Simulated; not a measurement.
**At (bcc): a single-point run**

The task is a single-point run on At (bcc).

Computed with an electronic-structure code (DFT PBE, scalar-relativistic, plane waves, PAW, unless a step's input says otherwise).

**1. The structure to begin with**

Symmetry: Im-3m, No. 229, cubic system. The conventional cell has a = 4.306 Å, b = 4.306 Å, c = 4.306 Å, α = 90.00°, β = 90.00°, γ = 90.00°. Around At (site symmetry m-3m) lie 8 At at 3.73 Å.

The input asks for a charge of -4 e on the cell.

Coordinates:

```xyz
1
Lattice="-2.1528 2.1528 2.1528 2.1528 -2.1528 2.1528 2.1528 2.1528 -2.1528" Properties=species:S:1:pos:R:3 pbc="T T T"
At    0.0000    0.0000    0.0000
```

**2. The run**

Input file input.yaml:

```yaml
crystal:
  lattice:
    - [-2.1527669248, 2.1527669248, 2.1527669248]
    - [2.1527669248, -2.1527669248, 2.1527669248]
    - [2.1527669248, 2.1527669248, -2.1527669248]
  atoms:
    - { symbol: At, position: [0.0, 0.0, 0.0] }
basis:
  ecutwfc: 600
  ecutrho_ratio: 5
kpoints:
  mp_grid: { grid: [14, 14, 14] }
hamiltonian:
  xc: pbe
scf:
  occupations: { method: gaussian, width: 0.05 }
  max_iter: 50
output:
  forces: true
  stress: true
total_charge: -4
```

The run is started by

```
dft run input.yaml --threads 2 --pin off --max-ram 3072MiB --backend cpu --events-out ev --progress --plain --runs-dir out
```

Log:

```text
Warning: basis.ecutwfc = 600 eV is below the records' recommended 620 eV, and the density's cutoff is lower with it unless basis.ecutrho_ratio is high enough to keep the records' density cutoff: compare with a run at a higher cutoff
Warning: RAYON_NUM_THREADS=2 ignored (pool sized by the plan → 2); use --threads N
Engine: dft, x86_64-unknown-linux-gnu
Pseudopotentials: kind: paw
Pseudopotential: At, paw, valence charge 25, recommended cutoff 620 eV (normal), At.paw
Functional definition: PBE
  parameter kappa = 0.804
  parameter beta = 0.06672455060314922
  exchange = pbe_x(kappa = kappa, mu = beta*pi^2/3)
  correlation = pbe_c(beta = beta)
Crystal: 1 atoms, lattice volume = 39.907 Å³
Basis set: ecut = 600 eV, 1289 PW (Γ), exchange–correlation on 72×72×72 points (8 copies of the dense FFT grid, shifted against one another)
Bands: 19, of which v1, the nominal top of the filled ones, is band 15 counted from 1 (14 counted from 0)
Symmetry: 48 space group operations
Space group: Im-3m (ITA 229), of the structure as read, at distance tolerance 3.4e-5 Å
k-points: 104 of 2744
Non-local potential: At, projectors of the file, l = 0: 3, l = 1: 3, l = 2: 3, l = 3: 2
PAW form: soft (Blöchl's): semilocal exchange-correlation on the pseudo side does not see the compensation charge
PAW one-centre angular grid: At, 590 points (default); XC on 64 Gauss nodes
Initial density: superposition of atomic densities (chi_scale 0.1, normalization cell)
Initial wavefunctions: pseudopotential atomic-orbital guess
Functional: x = pbe(κ = 0.804, μ = 0.2195149727645171), c = pbe(β = 0.06672455060314922)
SCF iter   1: F=—  HF=-17833.504342 eV  |F-HF|=—  |Δ(HF+E_count)|=         —  Δρ=9.47e-1  dr2=3.70e2  ethr=3.10e-3  ⟨swp⟩=4.5  Hψ=9033  notcnv=0
preconditioner: auto → Kerker (q_TF=auto, 2.587 Å⁻¹)  [metal: Δε(μ)=0.020 eV  Ē_g=12.741 eV  σ=0.050 eV  W_gap=0.22  n_scr=12 (ndim 8)  ℏωp=26.9 eV  f_vac=0.000  D(μ)=1.26/eV (n_scr^D=12)]
SCF iter   2: F=—  HF=-17721.515737 eV  |F-HF|=—  |Δ(HF+E_count)|=    1.12e2  Δρ=2.87e-1  dr2=5.61e1  ethr=3.10e-3  ⟨swp⟩=4.8  Hψ=8285  notcnv=0  defer=45
SCF iter   3: F=—  HF=-17703.605550 eV  |F-HF|=—  |Δ(HF+E_count)|=    1.79e1  Δρ=1.06e-1  dr2=7.45e0  ethr=3.10e-3  ⟨swp⟩=4.9  Hψ=6477  notcnv=0  defer=50
SCF iter   4: F=—  HF=-17700.744410 eV  |F-HF|=—  |Δ(HF+E_count)|=    2.86e0  Δρ=1.68e-2  dr2=9.20e-2  ethr=3.10e-3  ⟨swp⟩=5.3  Hψ=6160  notcnv=0  defer=45
SCF iter   5: F=—  HF=-17700.732708 eV  |F-HF|=—  |Δ(HF+E_count)|=   1.17e-2  Δρ=4.82e-3  dr2=8.14e-3  ethr=3.17e-4  ⟨swp⟩=3.1  Hψ=4507  notcnv=0  defer=42
SCF iter   6: F=—  HF=-17700.731915 eV  |F-HF|=—  |Δ(HF+E_count)|=   7.93e-4  Δρ=9.49e-4  dr2=2.79e-4  ethr=2.81e-5  ⟨swp⟩=2.0  Hψ=3039  notcnv=0  defer=41
SCF iter   7: F=—  HF=-17700.731890 eV  |F-HF|=—  |Δ(HF+E_count)|=   2.52e-5  Δρ=1.36e-4  dr2=4.39e-6  ethr=9.61e-7  ⟨swp⟩=2.7  Hψ=3211  notcnv=0  defer=43
SCF iter   8: F=—  HF=-17700.731891 eV  |F-HF|=—  |Δ(HF+E_count)|=   8.78e-7  Δρ=1.97e-5  dr2=6.39e-8  ethr=3.45e-10  ⟨swp⟩=10.2  Hψ=14282  notcnv=0
SCF iter   9: F=-17700.731891 eV  HF=-17700.731891 eV  |F-HF|=3.57e-10  |Δ(HF+E_count)|=   3.99e-8  Δρ=3.34e-6  dr2=3.47e-9  ethr=2.20e-10  ⟨swp⟩=2.9  Hψ=6514  notcnv=0
SCF 1 converged in 9 iterations: F = -17700.731891 eV  dr2 = 3.47e-9
SCF converged after 9 iterations
Free energy (F): -17700.731891 eV
Harris-Foulkes:  -17700.731891 eV  (|F-HF|=3.57e-10)
Internal energy: -17700.728667 eV  (E = F + TS)
E sigma→0 (E₀):  -17700.730279 eV
Entropy (-TS):   -0.003223 eV (-3.223 meV/atom)
Fermi energy:    15.277865 eV
--- Per-component energies (eV) ---
  E_band       = -1145.549240
  E_kinetic    = 933.700735
  E_local      = -7855.995041  (includes V_loc(G=0)·N_el)
  E_nonlocal   = 2031.964602
  E_hartree    = 2510.382928
  E_xc         = -297.908414
  E_vxc        = -354.400707  (∫ρ·V_xc dr)
  E_paw        = -11219.361963  (= ΣΔE_a)
  E_vpaw       = -921.582270  (= ΣTr[D̂ρ^β])
  E_aug_tail   = -0.000055  (compensation charges beyond the density's cutoff)
  E_ewald      = -3803.511460
  E_smearing   = -0.003223  (= −TS)
  E_closure    = -0.000000  (closes the sum)
  E_deformation_potential = -58.333446  (in the stress; not in F)
  Σ components = -17700.731891   (vs F -17700.731891, Δ=0.00e0)
--- Forces (eV/Å), atoms counted from 1 ---
  atom   1  At     0.00000000    -0.00000000    -0.00000000
  max |Σ_I F_I| component: 9.70e-31 eV/Å
--- Stress (GPa, compression-positive) ---
       35.615999       0.000000       0.000000
       -0.000000      35.615999       0.000000
       -0.000000      -0.000000      35.615999
  P = ⅓ Tr σ = 35.6160 GPa (356.160 kbar)
```

Wall time 4 s (2 threads of AMD EPYC 7R43 (Zen 3), shared host); peak memory 0.46 GiB.

**3. Can this be trusted?**

This run ends as converged, with warnings (cutoff below recommended). It gives a pressure of 36 GPa, which is large; a structure far from rest gives such values too, whatever the setting.

In the input, total_charge is -4. The typed charge changes the electron count, so this is no longer the system that was meant.

To check: delete total_charge (the default then holds).

**4. Second run, to compare**

Besides the cure, the input differs in scf.max_iter, output requests.

input.yaml: that of step 2 with these lines changed.

```diff
@@ -16,3 +16,2 @@
   occupations: { method: gaussian, width: 0.05 }
-  max_iter: 50
 output:
@@ -20,2 +19,2 @@
   stress: true
-total_charge: -4
+  eigenvalues: true
```

The run is started by

```
dft run input.yaml --threads 2 --pin off --max-ram 3072MiB --backend cpu --events-out ev --progress --plain --runs-dir out
```

From the output:

```text
[...]
Basis set: ecut = 600 eV, 1289 PW (Γ), exchange–correlation on 72×72×72 points (8 copies of the dense FFT grid, shifted against one another)
[...]
k-points: 104 of 2744
[...]
SCF iter   1: F=—  HF=-17754.282514 eV  |F-HF|=—  |Δ(HF+E_count)|=         —  Δρ=4.96e-3  dr2=1.22e-2  ethr=3.10e-3  ⟨swp⟩=5.4  Hψ=9427  notcnv=0
preconditioner: auto → Kerker (q_TF=auto, 2.524 Å⁻¹)  [metal: Δε(μ)=0.005 eV  Ē_g=13.413 eV  σ=0.050 eV  W_gap=0.06  n_scr=12 (ndim 8)  ℏωp=15.6 eV  f_vac=0.000  D(μ)=3.41/eV (n_scr^D=42)]
SCF iter   2: F=—  HF=-17754.283362 eV  |F-HF|=—  |Δ(HF+E_count)|=   8.48e-4  Δρ=3.47e-3  dr2=6.22e-3  ethr=4.89e-5  ⟨swp⟩=1.7  Hψ=2796  notcnv=0  defer=7
[...]
SCF iter   5: F=—  HF=-17754.283762 eV  |F-HF|=—  |Δ(HF+E_count)|=   6.88e-6  Δρ=3.18e-5  dr2=4.57e-7  ethr=1.62e-8  ⟨swp⟩=2.0  Hψ=2320  notcnv=0  defer=7
SCF iter   6: F=-17754.283762 eV  HF=-17754.283762 eV  |F-HF|=2.24e-8  |Δ(HF+E_count)|=   5.91e-7  Δρ=1.07e-5  dr2=3.64e-8  ethr=4.00e-10  ⟨swp⟩=8.1  Hψ=9640  notcnv=0
[...]
SCF converged after 6 iterations
Free energy (F): -17754.283762 eV
[...]
E sigma→0 (E₀):  -17754.281656 eV
[...]
Fermi energy:    9.376437 eV
[...]
  P = ⅓ Tr σ = 0.0005 GPa (0.005 kbar)
[...]
```

Wall time 1.9 s (2 threads of AMD EPYC 7R43 (Zen 3), shared host); peak memory 0.46 GiB.

```
       run     ending   energy change  pressure (GPa)  gap (eV)  force (eV/Å)  cycles   time
 first try  converged  not comparable            35.6      0.00          0.00       9    4 s
second try  converged               -             0.0      0.00          0.00       6  1.9 s
```

**5. What came out**

| quantity | value |
| --- | --- |
| first try | converged, 9 SCF cycles |
| fault in the input | wrong charge |
| second try | converged, 6 SCF cycles |
| energy (zero set by the potentials) | -17754.2838 eV |
| pressure | 0.00 GPa |
| gap on the mesh | none (metal on this mesh) |
| largest force | 0.000 eV/Å |

**Reading.** Both runs converge, but their results differ; on mending, the pressure goes from 35.6 to 0.0 GPa. Only the second answers the question as it was meant.
